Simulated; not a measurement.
# ReHg3: structure types compared

Aim: relax 2 candidate structures of ReHg3 by the same steps and rank them by energy.

Program: an electronic-structure code. Level of theory: DFT PBE, scalar-relativistic, plane waves, PAW. These are calculated values, not measurements.

### 1 The structure to begin with

Symmetry: P6/mmm, No. 191, hexagonal system. The conventional cell has a = 4.681 Å, b = 4.681 Å, c = 4.940 Å, α = 90.00°, β = 90.00°, γ = 120.00°. Re (site symmetry 6/mmm) has 8 Hg at 2.47 to 2.70 Å as nearest neighbours. Hg (site symmetry 6/mmm) is surrounded by 2 Re at 2.47 Å. Around Hg (site symmetry -6m2) lie 3 Re at 2.70 Å and 3 Hg at 2.70 Å.

Structure file:

```
Re Hg
1.0
     4.68106    0.00000    0.00000
    -2.34053    4.05391    0.00000
     0.00000    0.00000    4.94037
Re Hg
1 3
Direct
  0.00000 0.00000 0.00000
  0.00000 0.00000 0.50000
  0.33333 0.66667 0.00000
  0.66667 0.33333 0.00000
```

This is candidate A: Li3N type (P6/mmm, No. 191).

### 2 A first look at the start (candidate A)

Input file input.yaml:

```yaml
crystal:
  lattice:
    - [4.6810552337, 0.0, 0.0]
    - [-2.3405276168, 4.053912749, 0.0]
    - [0.0, 0.0, 4.9403680411]
  atoms:
    - { symbol: Re, position: [0.0, 0.0, 0.0] }
    - { symbol: Hg, position: [0.0, 0.0, 0.5] }
    - { symbol: Hg, position: [0.3333333333, 0.6666666667, 0.0] }
    - { symbol: Hg, position: [0.6666666667, 0.3333333333, 0.0] }
basis:
  ecutwfc: 420
kpoints:
  mp_grid: { grid: [6, 6, 4] }
hamiltonian:
  xc: pbe
scf:
  occupations: { method: gaussian, width: 0.1 }
  lower_state_search: "off"
output:
  forces: true
  stress: true
  eigenvalues: true
```

The run is started by

```bash
> dft run input.yaml --threads 1 --pin off --max-ram 2560MiB --backend cpu --events-out ev --progress --plain --runs-dir out
```

The program printed, shortened:

```text
[...]
SCF converged after 8 iterations
Free energy (F): -52303.981794 eV
[...]
E sigma→0 (E₀):  -52303.967781 eV
Entropy (-TS):   -0.028025 eV (-7.006 meV/atom)
Fermi energy:    14.674864 eV
[...]
--- Forces (eV/Å), atoms counted from 1 ---
  atom   1  Re    -0.00000000     0.00000000    -0.00000000
  atom   2  Hg     0.00000000    -0.00000000     0.00000000
  atom   3  Hg    -0.00000000    -0.00000000     0.00000000
  atom   4  Hg     0.00000000     0.00000000    -0.00000000
[...]
--- Stress (GPa, compression-positive) ---
       15.318491       0.000000      -0.000000
        0.000000      15.318491      -0.000000
       -0.000000      -0.000000      20.161667
  P = ⅓ Tr σ = 16.9329 GPa (169.329 kbar)
--- Band table (eV; the first three rows and the last of 21) ---
[...]
```

Run time: 6.5 s. Hardware: 1 thread of Arm Neoverse V2, shared host; peak memory 0.37 GiB.

Read-out: pressure 16.9 GPa, largest force 0.00 eV/Å, gap on this mesh none (metal). With stress or forces this large, a rough relaxation on a coarse mesh goes ahead of the careful one.

### 3 A loose first relaxation (candidate A)

input.yaml, as its differences from that of step 2:

```diff
@@ -23 +23,6 @@
   eigenvalues: true
+relax:
+  adjacent_minimum: "off"
+  f_tol: 0.04
+  max_steps: 70
+  cell: { stress_tol: 0.4 }
```

The run is started by

```bash
> dft run input.yaml --threads 1 --pin off --max-ram 2560MiB --backend cpu --events-out ev --progress --plain --runs-dir out
```

The program printed:

```text
Warning: RAYON_NUM_THREADS=1 ignored (pool sized by the plan → 1); use --threads N
Engine: dft, aarch64-unknown-linux-gnu
Pseudopotentials: kind: paw
Pseudopotential: Re, paw, valence charge 15, recommended cutoff 420 eV (normal), Re.paw
Pseudopotential: Hg, paw, valence charge 20, recommended cutoff 420 eV (normal), Hg.paw
Functional definition: PBE
  parameter kappa = 0.804
  parameter beta = 0.06672455060314922
  exchange = pbe_x(kappa = kappa, mu = beta*pi^2/3)
  correlation = pbe_c(beta = beta)
Crystal: 4 atoms, lattice volume = 93.751 Å³
Basis set: ecut = 420 eV, 1847 PW (Γ), exchange–correlation on 64×64×72 points (8 copies of the dense FFT grid, shifted against one another)
Bands: 45, of which v1, the nominal top of the filled ones, is band 38 counted from 1 (37 counted from 0)
Symmetry: 24 space group operations
Space group: P6/mmm (ITA 191), of the structure as read, at distance tolerance 4.5e-5 Å
k-points: 21 of 144
Non-local potential: Re, projectors of the file, l = 0: 3, l = 1: 2, l = 2: 2, l = 3: 1
Non-local potential: Hg, projectors of the file, l = 0: 3, l = 1: 2, l = 2: 2, l = 3: 1
PAW form: soft (Blöchl's): semilocal exchange-correlation on the pseudo side does not see the compensation charge
PAW one-centre angular grid: Re, 590 points (default); XC on 64 Gauss nodes
PAW one-centre angular grid: Hg, 590 points (default); XC on 64 Gauss nodes
Initial density: superposition of atomic densities (neutral atoms: chi_scale 0, normalization atom), corrected by the library's trained network
Initial wavefunctions: pseudopotential atomic-orbital guess
Functional: x = pbe(κ = 0.804, μ = 0.2195149727645171), c = pbe(β = 0.06672455060314922)
SCF iter   1: F=—  HF=-52303.998995 eV  |F-HF|=—  |Δ(HF+E_count)|=         —  Δρ=1.14e-2  dr2=1.09e-1  ethr=1.77e-3  ⟨swp⟩=6.2  Hψ=3343  notcnv=0  defer=1
preconditioner: auto → LDOS  [metal: Δε(μ)=0.009 eV  Ē_g=10.143 eV  σ=0.100 eV  W_gap=0.05  n_scr=22 (ndim 8)  ℏωp=25.1 eV  f_vac=0.139  D(μ)=4.99/eV (n_scr^D=58)  β→1.0]
SCF iter   2: F=—  HF=-52303.993421 eV  |F-HF|=—  |Δ(HF+E_count)|=   5.57e-3  Δρ=6.86e-3  dr2=3.68e-2  ethr=1.45e-4  ⟨swp⟩=2.0  Hψ=1740  notcnv=0  defer=33
SCF iter   3: F=—  HF=-52303.984296 eV  |F-HF|=—  |Δ(HF+E_count)|=   9.13e-3  Δρ=2.67e-3  dr2=1.17e-2  ethr=4.91e-5  ⟨swp⟩=2.0  Hψ=1686  notcnv=0  defer=33
SCF iter   4: F=—  HF=-52303.982376 eV  |F-HF|=—  |Δ(HF+E_count)|=   1.92e-3  Δρ=1.23e-3  dr2=3.18e-3  ethr=1.55e-5  ⟨swp⟩=1.4  Hψ=961  notcnv=0  defer=30
SCF iter   5: F=—  HF=-52303.981848 eV  |F-HF|=—  |Δ(HF+E_count)|=   5.28e-4  Δρ=4.07e-4  dr2=3.29e-4  ethr=4.24e-6  ⟨swp⟩=2.0  Hψ=980  notcnv=0  defer=30
SCF iter   6: F=—  HF=-52303.981793 eV  |F-HF|=—  |Δ(HF+E_count)|=   5.49e-5  Δρ=9.46e-5  dr2=1.04e-5  ethr=4.39e-7  ⟨swp⟩=2.0  Hψ=1067  notcnv=0  defer=30
SCF iter   7: F=—  HF=-52303.981794 eV  |F-HF|=—  |Δ(HF+E_count)|=   1.72e-7  Δρ=3.53e-5  dr2=9.98e-7  ethr=1.39e-8  ⟨swp⟩=2.0  Hψ=1490  notcnv=0  defer=25
SCF iter   8: F=-52303.981794 eV  HF=-52303.981794 eV  |F-HF|=3.81e-9  |Δ(HF+E_count)|=   2.99e-8  Δρ=4.90e-6  dr2=1.47e-8  ethr=1.33e-10  ⟨swp⟩=8.0  Hψ=4294  notcnv=0
SCF 1 converged in 8 iterations: F = -52303.981794 eV  dr2 = 1.47e-8
relax step   1: F+E_penalty+E_count = -52303.98179366 eV  Δ(F+E_penalty+E_count) = +0.000e0 eV  max|allowed force component| = 4.626e-18 eV/Å  Δτ_max = 0.0000 Å  P = +16.933 GPa  Ω = 93.751 Å³  (8 SCF iters, dr2 threshold 1.00e-7 eV, accepted)
Crystal: 4 atoms, lattice volume = 106.113 Å³
Basis set: ecut = 420 eV, 2063 PW (Γ), exchange–correlation on 64×64×72 points (8 copies of the dense FFT grid, shifted against one another)
Initial density: handed on by an earlier stage of this run
Initial wavefunctions: those handed on with the density
iter 1 solved again at ethr=8.41e-4 eV; its pass at ethr=3.10e-3 eV (dr2=6.31e-1 eV) is discarded
SCF iter   1: F=—  HF=-52304.786862 eV  |F-HF|=—  |Δ(HF+E_count)|=         —  Δρ=1.50e-2  dr2=6.37e-1  ethr=8.41e-4  ⟨swp⟩=1.0  Hψ=4063  notcnv=0
preconditioner: auto → LDOS  [metal: Δε(μ)=0.018 eV  Ē_g=9.550 eV  σ=0.100 eV  W_gap=0.10  n_scr=22 (ndim 8)  ℏωp=23.6 eV  f_vac=0.167  D(μ)=6.69/eV (n_scr^D=70)  β→1.0]
SCF iter   2: F=—  HF=-52304.694773 eV  |F-HF|=—  |Δ(HF+E_count)|=   9.21e-2  Δρ=7.55e-3  dr2=9.33e-2  ethr=8.41e-4  ⟨swp⟩=2.0  Hψ=1099  notcnv=0
SCF iter   3: F=—  HF=-52304.688067 eV  |F-HF|=—  |Δ(HF+E_count)|=   6.71e-3  Δρ=4.05e-3  dr2=2.29e-2  ethr=1.24e-4  ⟨swp⟩=2.0  Hψ=1318  notcnv=0  defer=3
SCF iter   4: F=—  HF=-52304.683845 eV  |F-HF|=—  |Δ(HF+E_count)|=   4.22e-3  Δρ=1.67e-3  dr2=3.67e-3  ethr=3.05e-5  ⟨swp⟩=2.0  Hψ=1427  notcnv=0  defer=3
SCF iter   5: F=—  HF=-52304.683120 eV  |F-HF|=—  |Δ(HF+E_count)|=   7.25e-4  Δρ=2.46e-4  dr2=4.22e-5  ethr=4.89e-6  ⟨swp⟩=2.0  Hψ=1484  notcnv=0  defer=3
SCF iter   6: F=—  HF=-52304.683129 eV  |F-HF|=—  |Δ(HF+E_count)|=   9.07e-6  Δρ=1.09e-4  dr2=1.14e-5  ethr=5.63e-8  ⟨swp⟩=2.0  Hψ=1394  notcnv=0  defer=3
SCF iter   7: F=—  HF=-52304.683127 eV  |F-HF|=—  |Δ(HF+E_count)|=   2.77e-6  Δρ=2.34e-5  dr2=6.67e-7  ethr=1.53e-8  ⟨swp⟩=2.0  Hψ=1364  notcnv=0  defer=3
SCF iter   8: F=-52304.683127 eV  HF=-52304.683127 eV  |F-HF|=1.35e-8  |Δ(HF+E_count)|=   1.04e-7  Δρ=7.38e-6  dr2=4.28e-8  ethr=5.33e-10  ⟨swp⟩=8.6  Hψ=3627  notcnv=0
SCF 2 converged in 8 iterations: F = -52304.683127 eV  dr2 = 4.28e-8
relax step   2: F+E_penalty+E_count = -52304.68312676 eV  Δ(F+E_penalty+E_count) = -7.013e-1 eV  max|allowed force component| = 2.486e-17 eV/Å  Δτ_max = 0.0000 Å  P = +2.623 GPa  Ω = 106.113 Å³  energy of the carried Pulay correction = -5.036e-3 eV  (8 SCF iters, dr2 threshold 4.00e-7 eV, accepted)
Crystal: 4 atoms, lattice volume = 108.895 Å³
Basis set: ecut = 420 eV, 2123 PW (Γ), exchange–correlation on 64×64×72 points (8 copies of the dense FFT grid, shifted against one another)
iter 1 solved again at ethr=2.91e-5 eV; its pass at ethr=3.10e-3 eV (dr2=2.18e-2 eV) is discarded
SCF iter   1: F=—  HF=-52304.732231 eV  |F-HF|=—  |Δ(HF+E_count)|=         —  Δρ=2.69e-3  dr2=1.98e-2  ethr=2.91e-5  ⟨swp⟩=1.1  Hψ=4076  notcnv=0
preconditioner: auto → LDOS  [metal: Δε(μ)=0.010 eV  Ē_g=9.290 eV  σ=0.100 eV  W_gap=0.06  n_scr=22 (ndim 8)  ℏωp=23.3 eV  f_vac=0.173  D(μ)=6.36/eV (n_scr^D=70)  β→1.0]
SCF iter   2: F=—  HF=-52304.729521 eV  |F-HF|=—  |Δ(HF+E_count)|=   2.71e-3  Δρ=1.42e-3  dr2=2.58e-3  ethr=2.64e-5  ⟨swp⟩=2.0  Hψ=1191  notcnv=0
SCF iter   3: F=—  HF=-52304.729445 eV  |F-HF|=—  |Δ(HF+E_count)|=   7.63e-5  Δρ=1.01e-3  dr2=1.40e-3  ethr=3.44e-6  ⟨swp⟩=2.0  Hψ=1684  notcnv=0
SCF iter   4: F=—  HF=-52304.729073 eV  |F-HF|=—  |Δ(HF+E_count)|=   3.72e-4  Δρ=3.03e-4  dr2=1.21e-4  ethr=1.87e-6  ⟨swp⟩=2.0  Hψ=1477  notcnv=0
SCF iter   5: F=—  HF=-52304.729064 eV  |F-HF|=—  |Δ(HF+E_count)|=   8.79e-6  Δρ=7.86e-5  dr2=7.40e-6  ethr=1.61e-7  ⟨swp⟩=2.1  Hψ=1257  notcnv=0
SCF iter   6: F=—  HF=-52304.729063 eV  |F-HF|=—  |Δ(HF+E_count)|=   8.76e-7  Δρ=3.12e-5  dr2=6.28e-7  ethr=9.86e-9  ⟨swp⟩=2.3  Hψ=1440  notcnv=0
SCF iter   7: F=-52304.729063 eV  HF=-52304.729063 eV  |F-HF|=1.24e-8  |Δ(HF+E_count)|=   4.54e-9  Δρ=6.84e-6  dr2=4.74e-8  ethr=5.33e-10  ⟨swp⟩=4.8  Hψ=3213  notcnv=0
SCF 3 converged in 7 iterations: F = -52304.729063 eV  dr2 = 4.74e-8
relax step   3: F+E_penalty+E_count = -52304.72906313 eV  Δ(F+E_penalty+E_count) = -4.594e-2 eV  max|allowed force component| = 1.793e-17 eV/Å  Δτ_max = 0.0000 Å  P = +0.711 GPa  Ω = 108.895 Å³  energy of the carried Pulay correction = -6.075e-3 eV  (7 SCF iters, dr2 threshold 4.00e-7 eV, accepted)
Crystal: 4 atoms, lattice volume = 110.181 Å³
Basis set: ecut = 420 eV, 2171 PW (Γ), exchange–correlation on 64×64×72 points (8 copies of the dense FFT grid, shifted against one another)
iter 1 solved again at ethr=6.13e-6 eV; its pass at ethr=3.10e-3 eV (dr2=4.60e-3 eV) is discarded
SCF iter   1: F=—  HF=-52304.738152 eV  |F-HF|=—  |Δ(HF+E_count)|=         —  Δρ=1.24e-3  dr2=3.71e-3  ethr=6.13e-6  ⟨swp⟩=1.9  Hψ=4214  notcnv=0
preconditioner: auto → LDOS  [metal: Δε(μ)=0.009 eV  Ē_g=9.221 eV  σ=0.100 eV  W_gap=0.05  n_scr=22 (ndim 8)  ℏωp=23.2 eV  f_vac=0.178  D(μ)=6.84/eV (n_scr^D=70)  β→1.0]
SCF iter   2: F=—  HF=-52304.737649 eV  |F-HF|=—  |Δ(HF+E_count)|=   5.03e-4  Δρ=7.23e-4  dr2=5.45e-4  ethr=4.95e-6  ⟨swp⟩=2.0  Hψ=1253  notcnv=0
SCF iter   3: F=—  HF=-52304.737625 eV  |F-HF|=—  |Δ(HF+E_count)|=   2.39e-5  Δρ=4.74e-4  dr2=3.06e-4  ethr=7.26e-7  ⟨swp⟩=2.0  Hψ=1682  notcnv=0
SCF iter   4: F=—  HF=-52304.737550 eV  |F-HF|=—  |Δ(HF+E_count)|=   7.44e-5  Δρ=1.29e-4  dr2=2.50e-5  ethr=4.08e-7  ⟨swp⟩=2.1  Hψ=1456  notcnv=0
SCF iter   5: F=—  HF=-52304.737549 eV  |F-HF|=—  |Δ(HF+E_count)|=   1.04e-6  Δρ=4.76e-5  dr2=2.84e-6  ethr=3.34e-8  ⟨swp⟩=2.0  Hψ=1014  notcnv=0
SCF iter   6: F=-52304.737549 eV  HF=-52304.737549 eV  |F-HF|=1.09e-7  |Δ(HF+E_count)|=   4.11e-7  Δρ=1.73e-5  dr2=2.36e-7  ethr=5.33e-10  ⟨swp⟩=3.0  Hψ=3352  notcnv=0
SCF 4 converged in 6 iterations: F = -52304.737549 eV  dr2 = 2.36e-7
relax step   4: F+E_penalty+E_count = -52304.73754887 eV  Δ(F+E_penalty+E_count) = -8.486e-3 eV  max|allowed force component| = 1.388e-17 eV/Å  Δτ_max = 0.0000 Å  P = +0.048 GPa  Ω = 110.181 Å³  energy of the carried Pulay correction = -6.539e-3 eV  (6 SCF iters, dr2 threshold 4.00e-7 eV, accepted)
Basis set: ecut = 420 eV, 2171 PW (Γ), exchange–correlation on 72×72×72 points (8 copies of the dense FFT grid, shifted against one another)
Initial wavefunctions: pseudopotential atomic-orbital guess (no wavefunctions were taken with the density)
iter 1 solved again at ethr=2.13e-7 eV; its pass at ethr=3.10e-3 eV (dr2=1.60e-4 eV) is discarded
SCF iter   1: F=—  HF=-52304.732557 eV  |F-HF|=—  |Δ(HF+E_count)|=         —  Δρ=6.03e-4  dr2=3.12e-5  ethr=2.13e-7  ⟨swp⟩=3.0  Hψ=5652  notcnv=0
preconditioner: auto → LDOS  [metal: Δε(μ)=0.009 eV  Ē_g=9.213 eV  σ=0.100 eV  W_gap=0.05  n_scr=22 (ndim 8)  ℏωp=23.2 eV  f_vac=0.177  D(μ)=6.67/eV (n_scr^D=70)  β→1.0]
SCF iter   2: F=—  HF=-52304.743594 eV  |F-HF|=—  |Δ(HF+E_count)|=   1.10e-2  Δρ=8.39e-5  dr2=1.87e-5  ethr=4.16e-8  ⟨swp⟩=3.0  Hψ=1723  notcnv=0
SCF iter   3: F=—  HF=-52304.743588 eV  |F-HF|=—  |Δ(HF+E_count)|=   6.14e-6  Δρ=3.77e-5  dr2=2.15e-6  ethr=2.50e-8  ⟨swp⟩=2.0  Hψ=1126  notcnv=0
SCF iter   4: F=—  HF=-52304.743610 eV  |F-HF|=—  |Δ(HF+E_count)|=   2.18e-5  Δρ=2.94e-5  dr2=1.06e-6  ethr=2.87e-9  ⟨swp⟩=2.2  Hψ=1345  notcnv=0
SCF iter   5: F=—  HF=-52304.743610 eV  |F-HF|=—  |Δ(HF+E_count)|=   5.49e-8  Δρ=7.32e-6  dr2=5.25e-8  ethr=1.41e-9  ⟨swp⟩=2.0  Hψ=1091  notcnv=0
SCF iter   6: F=—  HF=-52304.743610 eV  |F-HF|=—  |Δ(HF+E_count)|=   5.67e-8  Δρ=2.98e-6  dr2=1.54e-8  ethr=7.00e-11  ⟨swp⟩=2.0  Hψ=1257  notcnv=0
SCF iter   7: F=—  HF=-52304.743610 eV  |F-HF|=—  |Δ(HF+E_count)|=   4.40e-9  Δρ=1.51e-6  dr2=5.18e-9  ethr=2.05e-11  ⟨swp⟩=2.0  Hψ=1197  notcnv=0
SCF iter   8: F=-52304.743610 eV  HF=-52304.743610 eV  |F-HF|=1.89e-10  |Δ(HF+E_count)|=  6.40e-10  Δρ=2.88e-7  dr2=1.03e-10  ethr=3.41e-12  ⟨swp⟩=4.0  Hψ=3072  notcnv=0
the search or the solves at the SCF's close seem to have found levels that the self-consistency loop had missed (the run counts 1). By its estimate they hold under 1e-12 electrons; where the run keeps them, the occupations were computed again with them
SCF 5 converged in 8 iterations: F = -52304.743610 eV  dr2 = 1.03e-10
relax step   5: F+E_penalty+E_count = -52304.74360975 eV  Δ(F+E_penalty+E_count) = -6.061e-3 eV  max|allowed force component| = 1.619e-17 eV/Å  Δτ_max = 0.0000 Å  P = +0.075 GPa  Ω = 110.181 Å³  stress off target by 1.36e-1 GPa  SCF on the basis re-selected at this cell (its energy is not comparable with the rows above)  (8 SCF iters)
basis re-selected at this cell: Δ(F+E_penalty+E_count) = -6.061e-3 eV, ΔP = +0.027 GPa vs the last step (what re-selecting the basis moved, of the pressure what is left beyond the Pulay correction that the steps carried, after the strain that the cell walked since its last selection, with what the two solves' SCF thresholds leave and, on support functions, any second-order correction that the steps lacked; it is no measure of the basis error at this ecutwfc). The dense FFT grid was sized anew with the basis: this SCF ran on 36×36×36 points, the steps before it on 32×32×36, so part of this shift can come from that change (see relax.cell in the input reference). This SCF's stress stands 1.36e-1 GPa from its target on what of the cell is left free (relax.cell.stress_tol is 4.00e-1 GPa) and its largest allowed force component is 1.62e-17 eV/Å (relax.f_tol is 4.00e-2 eV/Å): within both
SCF converged after 8 iterations
Free energy (F): -52304.743610 eV
Harris-Foulkes:  -52304.743610 eV  (|F-HF|=1.89e-10)
Internal energy: -52304.710261 eV  (E = F + TS)
E sigma→0 (E₀):  -52304.726935 eV
Entropy (-TS):   -0.033349 eV (-8.337 meV/atom)
Fermi energy:    11.630975 eV
--- Per-component energies (eV) ---
  E_band       = -1604.158237
  E_kinetic    = 2348.352100
  E_local      = -11247.297245  (includes V_loc(G=0)·N_el)
  E_nonlocal   = 266.551193
  E_hartree    = 4790.774534
  E_xc         = -1062.747646
  E_vxc        = -1087.868752  (∫ρ·V_xc dr)
  E_paw        = -38491.063811  (= ΣΔE_a)
  E_vpaw       = -1465.446966  (= ΣTr[D̂ρ^β])
  E_aug_tail   = 0.002742  (compensation charges beyond the density's cutoff)
  E_ewald      = -8909.282129
  E_smearing   = -0.033349  (= −TS)
  E_closure    = 0.000000  (closes the sum)
  Σ components = -52304.743610   (vs F -52304.743610, Δ=0.00e0)
--- Forces (eV/Å), atoms counted from 1 ---
  atom   1  Re    -0.00000000     0.00000000     0.00000000
  atom   2  Hg    -0.00000000    -0.00000000     0.00000000
  atom   3  Hg     0.00000000     0.00000000     0.00000000
  atom   4  Hg    -0.00000000    -0.00000000    -0.00000000
  max |Σ_I F_I| component: 3.16e-30 eV/Å
--- Stress (GPa, compression-positive) ---
        0.044139       0.000000      -0.000000
        0.000000       0.044139      -0.000000
       -0.000000      -0.000000       0.135682
  P = ⅓ Tr σ = 0.0747 GPa (0.747 kbar)
--- Band table (eV; the first three rows and the last of 21) ---
  k-point 0: bands = ["-103.5012", "-103.4957", "-102.7988", "-67.7702", "-52.0177", "-52.0177", "-51.9453", "-51.9453", "-51.8304", "-51.8175", "-51.3620", "-51.1754", "-51.1754", "-29.7508", "-29.7508", "-29.5828", "2.3967", "4.1487", "4.1487", "4.1510", "4.3750", "4.3750", "4.4060", "4.4060", "4.7839", "4.7839", "5.0467", "5.2884", "5.4727", "5.4727", "5.4986", "5.4986", "8.3376", "9.6288", "9.6288", "11.3233", "11.8463", "11.8463", "13.1084", "15.0669", "15.2077", "15.2077", "16.7707", "18.0485", "18.0485"]
  k-point 1: bands = ["-103.5012", "-103.4957", "-102.7988", "-67.7703", "-52.0177", "-52.0177", "-51.9453", "-51.9453", "-51.8304", "-51.8175", "-51.3616", "-51.1754", "-51.1754", "-29.7509", "-29.7509", "-29.5868", "2.4634", "4.1495", "4.1495", "4.3538", "4.3538", "4.3690", "4.3690", "4.4988", "4.9224", "4.9224", "5.1833", "5.2984", "5.4279", "5.4279", "5.5301", "5.5301", "7.8196", "9.6119", "9.6119", "10.8072", "11.4250", "11.4250", "13.1890", "15.0640", "16.0058", "16.0058", "16.7922", "18.2094", "18.2094"]
  k-point 2: bands = ["-103.5012", "-103.4957", "-102.7988", "-67.7703", "-52.0177", "-52.0177", "-51.9453", "-51.9453", "-51.8304", "-51.8175", "-51.3612", "-51.1754", "-51.1754", "-29.7509", "-29.7509", "-29.5907", "2.5206", "4.1503", "4.1503", "4.3335", "4.3335", "4.3441", "4.3441", "4.9894", "5.0903", "5.0903", "5.3084", "5.3440", "5.3440", "5.3516", "5.5607", "5.5607", "7.2340", "9.5948", "9.5948", "10.1620", "11.0808", "11.0808", "13.2789", "15.0441", "16.4479", "17.2693", "17.2693", "18.0549", "18.0549"]
  k-point 20: bands = ["-103.4984", "-103.4984", "-102.7987", "-67.7704", "-52.0243", "-51.9816", "-51.9816", "-51.9382", "-51.8240", "-51.8240", "-51.3612", "-51.1754", "-51.1754", "-29.7516", "-29.7516", "-29.5908", "3.0562", "3.4184", "3.4184", "4.0829", "4.6267", "4.6267", "5.0364", "5.0762", "5.0762", "5.1434", "5.1434", "5.3651", "5.5348", "5.5348", "5.7068", "7.6440", "7.6440", "8.3327", "8.6499", "10.2962", "10.4764", "10.4764", "11.7033", "11.7033", "14.2288", "14.2288", "19.5499", "19.5499", "20.2871"]
--- Relaxed structure (4 steps of the walk, 4 accepted, 1 SCFs on fresh bases) ---
  F+E_penalty+E_count = -52304.74360975 eV   max|allowed force component| = 1.619e-17 eV/Å   (the final SCF, on the basis selected at the relaxed cell)
  cell:  # Å, volume = 110.1812 Å³
    - [4.8796383431645625, -3.009213606313592e-11, -2.6460446339256652e-34]
    - [-2.4398191715562203, 4.225890766476165, 5.906106061946417e-34]
    - [-4.188938292270173e-34, 5.58525105636023e-34, 5.343199924786915]
  atoms:
    - { symbol: Re, position: [-3.4553101312570715e-33, 1.425237835628932e-34, 2.046635417425639e-34] }
    - { symbol: Hg, position: [2.81870912500668e-33, 2.6921159124090155e-34, 0.49999999999999994] }
    - { symbol: Hg, position: [0.3333333333333333, 0.6666666666666667, -1.2019922292817248e-34] }
    - { symbol: Hg, position: [0.6666666666666666, 0.3333333333333333, -8.12156911676841e-35] }
```

It took 32 s on 1 thread of Arm Neoverse V2, shared host; peak memory 0.4 GiB.

Relaxation path:

```csv
step,E - E(step 1) (eV/cell),largest force component (eV/Å),pressure (GPa),volume (Å³)
1,0.0000,0.0000,16.93,93.75
2,-0.7013,0.0000,2.62,106.11
3,-0.7473,0.0000,0.71,108.90
4,-0.7558,0.0000,0.05,110.18
5,-0.7618,0.0000,0.07,110.18
```

Step 1 is the start. Step 5 repeats the geometry before it on a plane-wave basis chosen anew for that cell, so its energy need not be comparable with the rows above.

|  | before | after | change |
| --- | --- | --- | --- |
| a (Å) | 4.681 | 4.880 | +4.2 % |
| b (Å) | 4.681 | 4.880 | +4.2 % |
| c (Å) | 4.940 | 5.343 | +8.2 % |
| volume (Å³/atom) | 23.44 | 27.55 | +17.5 % |
| shortest distance (Å) | 2.470 | 2.672 | +8.2 % |
| space group (0.01 Å) | P6/mmm | P6/mmm | same |

The run keeps the 24 symmetry operations of the start, so it could not have lowered the symmetry.

[end of part 1 of 4]
